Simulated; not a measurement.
# Fe3PO7 (Grattarolaite): the cost of one run

Computed with an electronic-structure code (DFT PBE+U (U_eff = 4 eV on Fe 3d), scalar-relativistic, plane waves, PAW, unless a step's input says otherwise).

### 1 The structure to begin with

It takes space group R3m (No. 160, trigonal). The conventional cell has a = 8.165 Å, b = 8.165 Å, c = 6.986 Å, α = 90.00°, β = 90.00°, γ = 120.00°. Fe (site symmetry m) is surrounded by 5 O at 1.94 to 2.25 Å. P (site symmetry 3m) has 4 O at 1.54 to 1.59 Å as nearest neighbours. O (site symmetry 3m) has 1 P at 1.59 Å and 3 Fe at 2.25 Å as nearest neighbours. O (site symmetry m) has 3 Fe at 1.94 to 1.95 Å as nearest neighbours. O (site symmetry m) has 1 P at 1.54 Å and 1 Fe at 1.94 Å as nearest neighbours.

Structure file:

```cif
data_structure
_symmetry_space_group_name_H-M 'R3m:H'
_symmetry_Int_Tables_number 160
_cell_length_a 8.1653
_cell_length_b 8.1653
_cell_length_c 6.9863
_cell_angle_alpha 90.000
_cell_angle_beta 90.000
_cell_angle_gamma 120.000
_cell_volume 403.39
loop_
_atom_site_label
_atom_site_type_symbol
_atom_site_symmetry_multiplicity
_atom_site_Wyckoff_symbol
_atom_site_fract_x
_atom_site_fract_y
_atom_site_fract_z
_atom_site_occupancy
Fe1 Fe 9 b 0.13044 0.86956 0.41091 1
P1 P 3 a 0.00000 0.00000 0.99969 1
O1 O 3 a 0.00000 0.00000 0.22746 1
O2 O 9 b 0.87414 0.12586 0.51452 1
O3 O 9 b 0.22916 0.77084 0.60291 1
```

This cell comes from an earlier session at PBE+U (U_eff = 4 eV on Fe 3d): 12.224 Å³/atom at -0.07 GPa, on a 4×4×4 mesh.

### 2 Coarse mesh, to find the state of the open shells

input.yaml reads:

```yaml
crystal:
  lattice:
    - [4.0826695056, -2.3571303381, 4.6575540858]
    - [0.0, 4.7142606762, 4.6575540857]
    - [-4.0826695056, -2.3571303381, 4.6575540858]
  atoms:
    - { symbol: Fe, position: [0.4663426349, 0.0750136146, 0.0750136146], spin: 5.0 }
    - { symbol: Fe, position: [0.0750136146, 0.4663426349, 0.0750136146], spin: 5.0 }
    - { symbol: Fe, position: [0.0750136146, 0.0750136146, 0.4663426349], spin: 5.0 }
    - { symbol: P, position: [-0.0001555533, -0.0001555533, -0.0001555533] }
    - { symbol: O, position: [0.1137323592, 0.1137323592, 0.1137323592] }
    - { symbol: O, position: [0.005539916, 0.383122559, 0.383122559] }
    - { symbol: O, position: [0.383122559, 0.005539916, 0.383122559] }
    - { symbol: O, position: [0.383122559, 0.383122559, 0.005539916] }
    - { symbol: O, position: [0.7597686279, 0.072299834, 0.072299834] }
    - { symbol: O, position: [0.072299834, 0.7597686279, 0.072299834] }
    - { symbol: O, position: [0.072299834, 0.072299834, 0.7597686279] }
    - { symbol: Fe, position: [0.9663426349, 0.5750136146, 0.5750136146], spin: -5.0 }
    - { symbol: Fe, position: [0.5750136146, 0.9663426349, 0.5750136146], spin: -5.0 }
    - { symbol: Fe, position: [0.5750136146, 0.5750136146, 0.9663426349], spin: -5.0 }
    - { symbol: P, position: [0.4998444467, 0.4998444467, 0.4998444467] }
    - { symbol: O, position: [0.6137323592, 0.6137323592, 0.6137323592] }
    - { symbol: O, position: [0.505539916, 0.883122559, 0.883122559] }
    - { symbol: O, position: [0.883122559, 0.505539916, 0.883122559] }
    - { symbol: O, position: [0.883122559, 0.883122559, 0.505539916] }
    - { symbol: O, position: [1.2597686279, 0.572299834, 0.572299834] }
    - { symbol: O, position: [0.572299834, 1.2597686279, 0.572299834] }
    - { symbol: O, position: [0.572299834, 0.572299834, 1.2597686279] }
basis:
  ecutwfc: 420
  ecutrho_ratio: 4
kpoints:
  mp_grid: { grid: [2, 2, 2] }
hamiltonian:
  xc: pbe
  hubbard: { sites: [{ species: Fe, l: d, u_eff: 4.0 }] }
  pseudopotentials: { kind: paw, frozen_core: stored }
scf:
  occupations: { method: gaussian, width: 0.05 }
output:
  forces: true
  stress: true
  eigenvalues: true
  populations: true
  hubbard: { sites: [{ species: Fe, l: d }] }
magnetization:
  spin_polarized: true
```

Run with:

```console
$ dft run input.yaml --threads 8 --pin off --max-ram 22528MiB --backend cpu --events-out ev --progress --plain --runs-dir out
```

What time and memory should one allow on 8 threads of Intel Xeon 6975P-C (Granite Rapids), shared host?

About 4.8 s, with a peak of 1.4 GiB.
